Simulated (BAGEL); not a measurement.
# Si2H3OF (SMILES F[Si]O[SiH3]), step by step

Wanted: a single-point energy (HF/def2-SV(P)), then a single-point energy (NEVPT2(2,2)/def2-SV(P)), then the energy (CASPT2(2,2)/def2-SV(P)) of Si2H3OF. 

The results are computed with BAGEL 1.2.2.

2 further runs of the same task are left out: 2 set aside as unsound or not needed.

## Step 1: Starting point

The species is Si2H3OF (7 atoms), meant as a singlet with charge 0. SMILES: `F[Si]O[SiH3]`. The F1–Si2 distance was set to 2.588 Å, away from the relaxed value. At this shape a bond of the SMILES string is far longer than usual.

Bond lengths: Si2–O3 1.630 Å, O3–Si4 1.657 Å, Si4–H5 1.482 Å, Si4–H6 1.483 Å, Si4–H7 1.483 Å. Angles: Si2–O3–Si4 146.4°, O3–Si4–H5 107.7°, O3–Si4–H6 109.7°, O3–Si4–H7 109.7°, H5–Si4–H6 109.9°, H5–Si4–H7 109.9°, H6–Si4–H7 109.9°. A long bond or contact: F1–Si2 2.588 Å.

## Step 2: The energy at HF/def2-SV(P) (density fitting with svp-jkfit) (run 1)

Input file job.json:

```json
{ "bagel" : [

{
  "title" : "molecule",
  "basis" : "def2-sv_p_.json",
  "df_basis" : "svp-jkfit",
  "angstrom" : "true",
  "geometry" : [
    { "atom" : "F", "xyz" : [    1.280109,   -1.627897,    2.309029 ] },
    { "atom" : "Si", "xyz" : [   -0.428700,   -2.165500,    0.441500 ] },
    { "atom" : "O", "xyz" : [   -0.538300,   -0.736500,   -0.334600 ] },
    { "atom" : "Si", "xyz" : [   -0.025600,    0.837100,   -0.406700 ] },
    { "atom" : "H", "xyz" : [   -0.705100,    1.480700,   -1.555500 ] },
    { "atom" : "H", "xyz" : [   -0.385700,    1.537800,    0.850000 ] },
    { "atom" : "H", "xyz" : [    1.444000,    0.875800,   -0.603300 ] }
  ]
},
{
  "title" : "hf"
},
{
  "title" : "print",
  "file" : "orbitals.molden",
  "orbitals" : "true"
}

]}
```

The basis set def2-SV(P) is read from a file made from the Basis Set Exchange's data (not shown).

Launch:

```bash
$ BAGEL_NUM_THREADS=1 BAGEL job.json > job.out
```

The program printed:

```text
* using 1 threads per process

  ===============================================================
  ===============================================================

  *** Geometry ***

  { "atom" : "F", "xyz" : [      2.419055,     -3.076279,      4.363432 ] },
  { "atom" : "Si", "xyz" : [     -0.810126,     -4.092202,      0.834314 ] },
  { "atom" : "O", "xyz" : [     -1.017240,     -1.391783,     -0.632302 ] },
  { "atom" : "Si", "xyz" : [     -0.048377,      1.581890,     -0.768552 ] },
  { "atom" : "H", "xyz" : [     -1.332446,      2.798117,     -2.939469 ] },
  { "atom" : "H", "xyz" : [     -0.728867,      2.906021,      1.606267 ] },
  { "atom" : "H", "xyz" : [      2.728765,      1.655022,     -1.140072 ] },

  Number of auxiliary basis functions:      464

  Since a DF basis is specified, we compute 2- and 3-index integrals:
    o Being stored without compression. Storage requirement is 0.018 GB

  Number of basis functions:       70
  Number of electrons      :       48

    * METHOD: MOLECULE                             0.18

  *** RHF ***

  === Nuclear Repulsion ===
   189.1714093888

      * DIIS with orbital gradients will be used.

  === RHF iteration (def2-sv_p_.json) ===
      0       -753.21340331          0.02558443           0.05
      1       -753.28388372          0.02562401           0.05
      2       -753.55274572          0.00280253           0.05
      3       -753.55662676          0.00153326           0.05
      4       -753.55796167          0.00031842           0.05
      5       -753.55812505          0.00011781           0.05
      6       -753.55815301          0.00004346           0.05
      7       -753.55815678          0.00001065           0.05
      8       -753.55815697          0.00000365           0.05
      9       -753.55815699          0.00000190           0.05
     10       -753.55815699          0.00000048           0.05
     11       -753.55815699          0.00000022           0.05
     12       -753.55815699          0.00000009           0.05
     13       -753.55815699          0.00000004           0.05
     14       -753.55815699          0.00000001           0.05
     15       -753.55815699          0.00000000           0.05
    * SCF iteration converged.

    * Permanent dipole moment:
           (    1.729325,     0.043064,     2.114876) a.u.

    * METHOD: HF                                   0.88

    * METHOD: PRINT                                0.01

  ===============================================================
```

Wall time 1.2 s (1 thread of Arm Neoverse V1, shared host); peak memory 0.15 GiB.

## Step 3: A single-point energy at NEVPT2(2,2)/def2-SV(P) (density fitting with svp-jkfit) (run 2)

Input file calc.json:

```json
{ "bagel": [

{
  "title": "molecule",
  "basis": "def2-sv_p_.json",
  "df_basis": "svp-jkfit",
  "angstrom": true,
  "geometry": [
    { "atom": "F", "xyz": [    1.280109,   -1.627897,    2.309029 ] },
    { "atom": "Si", "xyz": [   -0.428700,   -2.165500,    0.441500 ] },
    { "atom": "O", "xyz": [   -0.538300,   -0.736500,   -0.334600 ] },
    { "atom": "Si", "xyz": [   -0.025600,    0.837100,   -0.406700 ] },
    { "atom": "H", "xyz": [   -0.705100,    1.480700,   -1.555500 ] },
    { "atom": "H", "xyz": [   -0.385700,    1.537800,    0.850000 ] },
    { "atom": "H", "xyz": [    1.444000,    0.875800,   -0.603300 ] }
  ]
},
{
  "title": "hf"
},
{
  "title": "casscf",
  "nstate": 1,
  "nact": 2,
  "nclosed": 23,
  "active": [24, 26],
  "maxiter": 200,
  "natocc": true
},
{
  "title": "nevpt2",
  "nstate": 1,
  "nact": 2,
  "nclosed": 23,
  "active": [24, 26],
  "maxiter": 200,
  "natocc": true,
  "ncore": 12
},
{
  "title": "print",
  "file": "orbitals.molden",
  "orbitals": true
}

]}
```

The basis set def2-SV(P) is read from a file made from the Basis Set Exchange's data (not shown).

Launch:

```bash
$ BAGEL_NUM_THREADS=1 BAGEL calc.json > calc.out
```

The program printed:

```text
* using 1 threads per process

  ===============================================================
  ===============================================================

  *** Geometry ***

  { "atom" : "F", "xyz" : [      2.419055,     -3.076279,      4.363432 ] },
  { "atom" : "Si", "xyz" : [     -0.810126,     -4.092202,      0.834314 ] },
  { "atom" : "O", "xyz" : [     -1.017240,     -1.391783,     -0.632302 ] },
  { "atom" : "Si", "xyz" : [     -0.048377,      1.581890,     -0.768552 ] },
  { "atom" : "H", "xyz" : [     -1.332446,      2.798117,     -2.939469 ] },
  { "atom" : "H", "xyz" : [     -0.728867,      2.906021,      1.606267 ] },
  { "atom" : "H", "xyz" : [      2.728765,      1.655022,     -1.140072 ] },

  Number of auxiliary basis functions:      464

[... 21 lines left out ...]
    * SCF iteration converged.
[... 1 line left out ...]
    * Permanent dipole moment:
[... 27 lines left out ...]
    * Second-order optimization converged. *
[... 1 line left out ...]
     guess   0:   closed 1.                   open ..

  === FCI iteration ===

      0  0      -753.54995121     9.52e-02      0.00
      1  0      -753.58288429     2.15e-02      0.00
      2  0 *    -753.58629557     2.63e-16      0.00

     * ci vector, state   0, <S^2> = 0.0000
       2.     0.9815859544
       .2    -0.1910209780

    * METHOD: CASSCF                              12.37

    * freezing 12 orbitals

  === DF-NEVPT2 calculation ===

    * 3-index integral transformation done
    * assembly done

      NEVPT2 correlation energy:   -0.4982802486      0.10

          (+0)     -0.3875652708
          (+0)'    -0.0467034655
          (+1)     -0.0155490267
          (+1)'    -0.0000000000
          (+2)     -0.0011429705
          (-1)     -0.0428830601
          (-1)'     0.0000000000
          (-2)     -0.0044364550

      NEVPT2 total energy:       -754.0845758208

    * METHOD: NEVPT2                               0.18

    * METHOD: PRINT                                0.01

  ===============================================================
```

Run time: 14 s. Hardware: 1 thread of Arm Neoverse V1, shared host; peak memory 0.15 GiB.

## Step 4: A single-point energy at CASPT2(2,2)/def2-SV(P) (density fitting with svp-jkfit) (run 3)

Input file caspt2.json:

```json
{ "bagel" : [

{
  "title" : "molecule",
  "basis" : "def2-sv_p_.json",
  "df_basis" : "svp-jkfit",
  "angstrom" : "true",
  "geometry" : [
    { "atom" : "F", "xyz" : [       1.280109,      -1.627897,       2.309029 ] },
    { "atom" : "Si", "xyz" : [      -0.428700,      -2.165500,       0.441500 ] },
    { "atom" : "O", "xyz" : [      -0.538300,      -0.736500,      -0.334600 ] },
    { "atom" : "Si", "xyz" : [      -0.025600,       0.837100,      -0.406700 ] },
    { "atom" : "H", "xyz" : [      -0.705100,       1.480700,      -1.555500 ] },
    { "atom" : "H", "xyz" : [      -0.385700,       1.537800,       0.850000 ] },
    { "atom" : "H", "xyz" : [       1.444000,       0.875800,      -0.603300 ] }
  ]
},

{ "title" : "hf" },

{ "title" : "casscf", "nstate" : 1, "nact" : 2, "nclosed" : 23, "active" : [24, 26], "maxiter" : 200, "natocc" : "true" },

{ "title" : "print", "file" : "orbitals.molden", "orbitals" : "true" },

{ "title" : "smith", "method" : "caspt2", "ms" : "true", "xms" : "true", "sssr" : "true", "shift" : 0.2, "shift_imag" : "true", "ncore" : 12 }

]}
```

The basis set def2-SV(P) is read from a file made from the Basis Set Exchange's data (not shown).

Launch:

```bash
$ BAGEL_NUM_THREADS=1 BAGEL caspt2.json > caspt2.out
```

The program printed:

```text
* using 1 threads per process

  ===============================================================
  ===============================================================

  *** Geometry ***

  { "atom" : "F", "xyz" : [      2.419055,     -3.076279,      4.363432 ] },
  { "atom" : "Si", "xyz" : [     -0.810126,     -4.092202,      0.834314 ] },
  { "atom" : "O", "xyz" : [     -1.017240,     -1.391783,     -0.632302 ] },
  { "atom" : "Si", "xyz" : [     -0.048377,      1.581890,     -0.768552 ] },
  { "atom" : "H", "xyz" : [     -1.332446,      2.798117,     -2.939469 ] },
  { "atom" : "H", "xyz" : [     -0.728867,      2.906021,      1.606267 ] },
  { "atom" : "H", "xyz" : [      2.728765,      1.655022,     -1.140072 ] },

  Number of auxiliary basis functions:      464

[... 21 lines left out ...]
    * SCF iteration converged.
[... 1 line left out ...]
    * Permanent dipole moment:
[... 27 lines left out ...]
    * Second-order optimization converged. *
[... 9 lines left out ...]
     * ci vector, state   0, <S^2> = 0.0000
[... 16 lines left out ...]
    * Zeroth order energy : state  0       -0.7965109792
[... 4 lines left out ...]
       #      aibj      arbs      arbi      airj      risj      airs      arst      rist         Etot      error   time
[... 2 lines left out ...]
       0  -0.38640  -0.00500  -0.04071  -0.01681  -0.00164  -0.04103  -0.00000  -0.00000   -0.4915790  0.0032714   0.05
       1  -0.38718  -0.00507  -0.04103  -0.01751  -0.00191  -0.04227  -0.00000  -0.00001   -0.4949799  0.0007975   0.04
       2  -0.38720  -0.00508  -0.04093  -0.01762  -0.00197  -0.04243  -0.00000  -0.00002   -0.4952623  0.0002695   0.05
[... 4 lines of this table left out ...]
       7  -0.38721  -0.00509  -0.04094  -0.01759  -0.00201  -0.04245  -0.00000  -0.00000   -0.4952889  0.0000004   0.05

      ------------------------------------------------------------------------------------------------------------------

    * CASPT2 energy : state  0     -754.0840493576
        w/o shift correction       -754.0815845154
        reference weight              0.8669289499

    * METHOD: SMITH                                0.53

  ===============================================================
```

Run time: 14 s. Hardware: 1 thread of Arm Neoverse V1, shared host; peak memory 0.15 GiB.

## Step 5: Outcome

| quantity | value |
| --- | --- |
| run 1, HF/def2-SV(P): total energy | -753.55816 Eh |
| run 1, HF/def2-SV(P): dipole moment | 6.94 D |
| run 1, HF/def2-SV(P): HOMO energy | -10.67 eV |
| run 1, HF/def2-SV(P): LUMO energy | -0.15 eV |
| run 1, HF/def2-SV(P): HOMO–LUMO gap | 10.52 eV |
| run 2, NEVPT2(2,2)/def2-SV(P): total energy | -754.08458 Eh |
| run 3, CASPT2(2,2)/def2-SV(P): total energy | -754.08405 Eh |
